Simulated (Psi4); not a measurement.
# BHLYP/aug-cc-pVDZ run of [SiF3]− (SMILES F[Si-](F)F)

Aim: the energy change on altering one bond length of [SiF3]− at BHLYP/aug-cc-pVDZ, from 2 runs. 

Program for the calculation: Psi4 1.11.

### Step 1. The molecule

The species is [SiF3]− (4 atoms), meant as a singlet with charge -1. SMILES: `F[Si-](F)F`. Geometry: relaxed at GFN2-xTB.

Bond lengths: Si1–F2 1.693 Å, Si1–F3 1.696 Å, Si1–F4 1.697 Å. Angles: F2–Si1–F3 93.7°, F2–Si1–F4 93.6°, F3–Si1–F4 93.7°.

### Step 2. Energy and gradient at BHLYP/aug-cc-pVDZ

File f3si.xyz:

```xyz
4
F3Si
Si    -0.004470     0.005770     0.685050
F      1.428310    -0.030960    -0.216950
F     -0.687310     1.250250    -0.242810
F     -0.736530    -1.225060    -0.225300
```

File calc.py:

```python
import psi4

psi4.set_memory(1600000000)
psi4.set_num_threads(1)
psi4.set_output_file('f3si.out', False)

with open('f3si.xyz') as f:
    atoms = ''.join(f.readlines()[2:])
molecule = psi4.geometry('-1 1\n' + atoms + 'symmetry c1\nno_reorient\nno_com')

options = {'basis': 'aug-cc-pVDZ', 'puream': True, 'e_convergence': 1e-09, 'd_convergence': 1e-08, 'scf_type': 'pk', 'dft_radial_points': 99, 'dft_spherical_points': 590}
psi4.set_options(options)

E, wfn = psi4.gradient("bhhlyp", return_wfn=True)
psi4.oeprop(wfn, "MULLIKEN_CHARGES", "MAYER_INDICES", "QUADRUPOLE", title="BHHLYP")
print('gradient / Eh bohr^-1')
print(E.np.round(6))
print(f'energy = {wfn.energy():.10f} Eh')
```

Started as:

```console
$ python calc.py
```

f3si.out:

```text
Psi4 1.11 release

gradient() will perform analytic gradient computation.

   => Loading Basis Set <=

    Name: AUG-CC-PVDZ
    Role: ORBITAL
    Keyword: BASIS

         ---------------------------------------------------------
                                   SCF
                              RKS Reference
                        1 Threads,   1525 MiB Core
         ---------------------------------------------------------

  ==> Geometry <==

    Molecular point group: c1
    Full point group: C1

    Geometry (in Angstrom), charge = -1, multiplicity = 1:

       Center              X                  Y                   Z               Mass
    ------------   -----------------  -----------------  -----------------  -----------------
         SI          -0.004470000000     0.005770000000     0.685050000000    27.976926534650
         F            1.428310000000    -0.030960000000    -0.216950000000    18.998403162730
         F           -0.687310000000     1.250250000000    -0.242810000000    18.998403162730
         F           -0.736530000000    -1.225060000000    -0.225300000000    18.998403162730

  Running in c1 symmetry.

  Rotational constants: A =      0.22737  B =      0.22677  C =      0.14498 [cm^-1]
  Rotational constants: A =   6816.36892  B =   6798.47651  C =   4346.49710 [MHz]
  Nuclear repulsion =  169.961163950126291

  Charge       = -1
  Multiplicity = 1
  Electrons    = 42
  Nalpha       = 21
  Nbeta        = 21

  ==> Algorithm <==

  SCF Algorithm Type is PK.
  DIIS enabled.
  MOM disabled.
  Fractional occupation disabled.
  Guess Type is SAD.
  Energy threshold   = 1.00e-09
  Density threshold  = 1.00e-08
  Integral threshold = 1.00e-12

  ==> Primary Basis <==

  Basis Set: AUG-CC-PVDZ
    Blend: AUG-CC-PVDZ
    Number of shells: 38
    Number of basis functions: 96
    Number of Cartesian functions: 104
    Spherical Harmonics?: true
    Max angular momentum: 2

  ==> DFT Potential <==

   => LibXC <=

    Version 7.1.2

   => Composite Functional: BHANDHLYP <=

    BHandHLYP Hyb-GGA Exchange-Correlation Functional

    Defined through Gaussian implementation.

    Deriv               =              1
    GGA                 =           TRUE
    Meta                =          FALSE

    Exchange Hybrid     =           TRUE
    MP2 Hybrid          =          FALSE

   => Exchange Functionals <=

    0.5000         Becke 88

   => Exact (HF) Exchange <=

    0.5000               HF

   => Correlation Functionals <=

    1.0000   Lee, Yang & Parr

   => LibXC Density Thresholds  <==

    XC_HYB_GGA_XC_BHANDHLYP:  1.00E-15

   => Molecular Quadrature <=

    Radial Scheme          =       TREUTLER
    Pruning Scheme         =           NONE
    Nuclear Scheme         =       TREUTLER

    Blocking Scheme        =         OCTREE
    BS radius alpha        =              1
    Pruning alpha          =              1
    Radial Points          =             99
    Spherical Points       =            590
    Total Points           =         228751
    Total Blocks           =           1735
    Max Points             =            256
    Max Functions          =             96
    Weights Tolerance      =       1.00E-15

  ==> Integral Setup <==

  Using in-core PK algorithm.
   Calculation information:
      Number of atoms:                   4
      Number of AO shells:              38
      Number of primitives:            128
      Number of atomic orbitals:       104
      Number of basis functions:        96

      Integral cutoff                 1.00e-12
      Number of threads:                 1

  Performing in-core PK
  Using 21682992 doubles for integral storage.
  We computed 273232 shell quartets total.
  Whereas there are 274911 unique shell quartets.

  ==> DiskJK: Disk-Based J/K Matrices <==

    J tasked:                  Yes
    K tasked:                  Yes
    wK tasked:                  No
    Memory [MiB]:              648
    Schwarz Cutoff:          1E-12

  Cached 50.0% of DFT collocation blocks in 0.274 [GiB].

  Minimum eigenvalue in the overlap matrix is 1.3049867082E-03.
  Reciprocal condition number of the overlap matrix is 2.2513399857E-04.
    Using symmetric orthogonalization.

  ==> Pre-Iterations <==

  SCF Guess: Superposition of Atomic Densities via on-the-fly atomic UHF (no occupation information).

   -------------------------
    Irrep   Nso     Nmo
   -------------------------
     A         96      96
   -------------------------
    Total      96      96
   -------------------------

  ==> Iterations <==

                        Total Energy        Delta E     RMS |[F,P]|

   @RKS iter SAD:  -588.12519134914623   -5.88125e+02   0.00000e+00
   @RKS iter   1:  -589.00908054639751   -8.83889e-01   7.06307e-03 ADIIS/DIIS
   @RKS iter   2:  -588.95604906441667    5.30315e-02   8.69983e-03 ADIIS/DIIS
   @RKS iter   3:  -589.17446508128728   -2.18416e-01   2.71888e-04 ADIIS/DIIS
   @RKS iter   4:  -589.17480878818151   -3.43707e-04   7.37087e-05 DIIS
   @RKS iter   5:  -589.17484277707479   -3.39889e-05   1.42339e-05 DIIS
   @RKS iter   6:  -589.17484437982489   -1.60275e-06   5.30990e-06 DIIS
   @RKS iter   7:  -589.17484449474944   -1.14925e-07   3.14002e-06 DIIS
   @RKS iter   8:  -589.17484453245709   -3.77077e-08   2.63475e-07 DIIS
   @RKS iter   9:  -589.17484453283248   -3.75394e-10   3.56179e-08 DIIS
   @RKS iter  10:  -589.17484453284067   -8.18545e-12   7.15696e-09 DIIS
  Energy and wave function converged.

  ==> Post-Iterations <==

   Electrons on quadrature grid:
      Ntotal   =   42.0000008593 ; deviation = 8.593e-07

    Orbital Energies [Eh]
    ---------------------

    Doubly Occupied:

       1A    -67.024470     2A    -25.087959     3A    -25.087560
       4A    -25.087253     5A     -5.461844     6A     -3.725748
       7A     -3.725734     8A     -3.721470     9A     -1.129883
      10A     -1.100180    11A     -1.099534    12A     -0.435969
      13A     -0.351306    14A     -0.351068    15A     -0.328372
      16A     -0.304886    17A     -0.304780    18A     -0.271272
      19A     -0.270960    20A     -0.262657    21A     -0.082574

    Virtual:

      22A      0.157889    23A      0.157907    24A      0.162888
      25A      0.191149    26A      0.274966    27A      0.275082
      28A      0.306435    29A      0.306527    30A      0.364739
      31A      0.376656    32A      0.381648    33A      0.381733
      34A      0.402914    35A      0.432778    36A      0.432818
      37A      0.441183    38A      0.441229    39A      0.448109
      40A      0.508510    41A      0.512086    42A      0.512262
      43A      0.554835    44A      0.678289    45A      0.678429
      46A      0.741699    47A      0.791552    48A      0.791711
      49A      0.832974    50A      0.833088    51A      0.842338
      52A      1.033992    53A      1.053445    54A      1.054643
      55A      1.322321    56A      1.361363    57A      1.362202
      58A      1.426103    59A      1.480764    60A      1.481328
      61A      1.591487    62A      1.591551    63A      1.618818
      64A      1.631331    65A      1.631629    66A      1.642861
      67A      1.662010    68A      1.662253    69A      1.754372
      70A      1.783974    71A      1.784562    72A      1.833563
      73A      1.913984    74A      1.915355    75A      2.031531
      76A      2.216469    77A      2.243405    78A      2.243833
      79A      2.943700    80A      2.945403    81A      3.086722
      82A      4.744874    83A      4.754737    84A      4.755133
      85A      4.821702    86A      4.850774    87A      4.851191
      88A      4.912685    89A      4.913498    90A      4.913919
      91A      5.001314    92A      5.001624    93A      5.059379
      94A      5.059822    95A      5.064193    96A      5.069239

    Final Occupation by Irrep:
              A
    DOCC [    21 ]
    NA   [    21 ]
    NB   [    21 ]

  @RKS Final Energy:  -589.17484453284067

   => Energetics <=

    Nuclear Repulsion Energy =            169.9611639501262914
    One-Electron Energy =               -1168.3682049668063883
    Two-Electron Energy =                 436.3540346748579850
    DFT Exchange-Correlation Energy =     -27.1218381910185968
    Empirical Dispersion Energy =           0.0000000000000000
    VV10 Nonlocal Energy =                  0.0000000000000000
    Total Energy =                       -589.1748445328406660

Computation Completed

Properties will be evaluated at   0.000000,   0.000000,   0.000000 [a0]

Properties computed using the SCF density matrix

 Multipole Moments:

 ------------------------------------------------------------------------------------
     Multipole            Electronic (a.u.)      Nuclear  (a.u.)        Total (a.u.)
 ------------------------------------------------------------------------------------

 L = 1.  Multiply by 2.5417464519 to convert [e a0] to [Debye]
 Dipole X            :          0.0495467           -0.0422354            0.0073114
 Dipole Y            :         -0.0543383            0.0545186            0.0001803
 Dipole Z            :         -6.7244435            6.4726143           -0.2518292
 Magnitude           :                                                    0.2519354

 ------------------------------------------------------------------------------------

	total time  =         15 seconds =       0.25 minutes

         ------------------------------------------------------------
                                   SCF GRAD
         ------------------------------------------------------------

  ==> Geometry <==

    Molecular point group: c1
    Full point group: C1

    Geometry (in Angstrom), charge = -1, multiplicity = 1:

       Center              X                  Y                   Z               Mass
    ------------   -----------------  -----------------  -----------------  -----------------
         SI          -0.004470000000     0.005770000000     0.685050000000    27.976926534650
         F            1.428310000000    -0.030960000000    -0.216950000000    18.998403162730
         F           -0.687310000000     1.250250000000    -0.242810000000    18.998403162730
         F           -0.736530000000    -1.225060000000    -0.225300000000    18.998403162730

  Nuclear repulsion =  169.961163950126291

  ==> Basis Set <==

  Basis Set: AUG-CC-PVDZ
    Blend: AUG-CC-PVDZ
    Number of shells: 38
    Number of basis functions: 96
    Number of Cartesian functions: 104
    Spherical Harmonics?: true
    Max angular momentum: 2

  ==> DirectJKGrad: Integral-Direct SCF Gradients <==

    Gradient:                    1
    J tasked:                  Yes
    K tasked:                  Yes
    wK tasked:                  No
    Integrals threads:           1
    Schwarz Cutoff:          1E-12

  ==> DFT Potential <==

   => LibXC <=

    Version 7.1.2

   => Composite Functional: BHANDHLYP <=

    BHandHLYP Hyb-GGA Exchange-Correlation Functional

    Defined through Gaussian implementation.

    Deriv               =              1
    GGA                 =           TRUE
    Meta                =          FALSE

    Exchange Hybrid     =           TRUE
    MP2 Hybrid          =          FALSE

   => Exchange Functionals <=

    0.5000         Becke 88

   => Exact (HF) Exchange <=

    0.5000               HF

   => Correlation Functionals <=

    1.0000   Lee, Yang & Parr

   => LibXC Density Thresholds  <==

    XC_HYB_GGA_XC_BHANDHLYP:  1.00E-15

   => Molecular Quadrature <=

    Radial Scheme          =       TREUTLER
    Pruning Scheme         =           NONE
    Nuclear Scheme         =       TREUTLER

    Blocking Scheme        =         OCTREE
    BS radius alpha        =              1
    Pruning alpha          =              1
    Radial Points          =             99
    Spherical Points       =            590
    Total Points           =         228751
    Total Blocks           =           1735
    Max Points             =            256
    Max Functions          =             96
    Weights Tolerance      =       1.00E-15

  -Total Gradient:
     Atom            X                  Y                   Z
    ------   -----------------  -----------------  -----------------
       1        0.000839111041     0.000409385573     0.008217800377
       2       -0.006718352552     0.000023802225    -0.002412977872
       3        0.002899667391    -0.005168840834    -0.002739594655
       4        0.002996420960     0.004737359899    -0.003077761989

	total time  =         16 seconds =       0.27 minutes

Properties will be evaluated at   0.000000,   0.000000,   0.000000 [a0]

Properties computed using the BHHLYP density matrix

 Multipole Moments:

 ------------------------------------------------------------------------------------
     Multipole            Electronic (a.u.)      Nuclear  (a.u.)        Total (a.u.)
 ------------------------------------------------------------------------------------

 L = 1.  Multiply by 2.5417464519 to convert [e a0] to [Debye]
 Dipole X            :          0.0495467           -0.0422354            0.0073114
 Dipole Y            :         -0.0543383            0.0545186            0.0001803
 Dipole Z            :         -6.7244435            6.4726143           -0.2518292
 Magnitude           :                                                    0.2519354

 L = 2.  Multiply by 1.3450342976 to convert [e a0^2] to [Debye ang]
 Quadrupole XX       :       -124.7922545           98.1855280          -26.6067265
 Quadrupole XY       :          0.0403542           -0.0410257           -0.0006714
 Quadrupole XZ       :         -0.5870331            0.5846420           -0.0023911
 Quadrupole YY       :       -125.1404250           98.5048464          -26.6355786
 Quadrupole YZ       :          0.4662155           -0.4725068           -0.0062913
 Quadrupole ZZ       :        -55.3807865           28.5012606          -26.8795259
 Traceless XX        :        -23.0210992           23.1216497            0.1005505
 Traceless YY        :        -23.3692697           23.4409681            0.0716984
 Traceless ZZ        :         46.3903688          -46.5626178           -0.1722489

 ------------------------------------------------------------------------------------
  Mulliken Charges: (a.u.)
   Center  Symbol    Alpha    Beta     Spin     Total
       1    SI     6.52505  6.52505  0.00000  0.94989
       2     F     4.82496  4.82496  0.00000 -0.64992
       3     F     4.82496  4.82496  0.00000 -0.64993
       4     F     4.82502  4.82502  0.00000 -0.65004

   Total alpha = 21.00000, Total beta = 21.00000, Total charge = -1.00000

  Mayer Bond Indices:

  Irrep: 1 Size: 4 x 4

                 1                   2                   3                   4

    1     0.00000000000000     0.36155165898210     0.36178347355874     0.36237804417166
    2     0.36155165898210     0.00000000000000    -0.04350959761645    -0.04389025109300
    3     0.36178347355874    -0.04350959761645     0.00000000000000    -0.04338527009212
    4     0.36237804417166    -0.04389025109300    -0.04338527009212     0.00000000000000

  Atomic Valences:

 #  #
 Irrep: 1
      1:    1.085713176712498
      2:    0.274151810272652
      3:    0.274888605850173
      4:    0.275102522986547
```

The script printed:

```text
gradient / Eh bohr^-1
[[ 8.390e-04  4.090e-04  8.218e-03]
 [-6.718e-03  2.400e-05 -2.413e-03]
 [ 2.900e-03 -5.169e-03 -2.740e-03]
 [ 2.996e-03  4.737e-03 -3.078e-03]]
energy = -589.1748445328 Eh
```

Run time: 32 s. Hardware: 1 thread of Intel Xeon Platinum 8259CL at 2.50GHz (Skylake/Cascade Lake), shared host; peak memory 0.74 GiB.

[end of part 1 of 2]
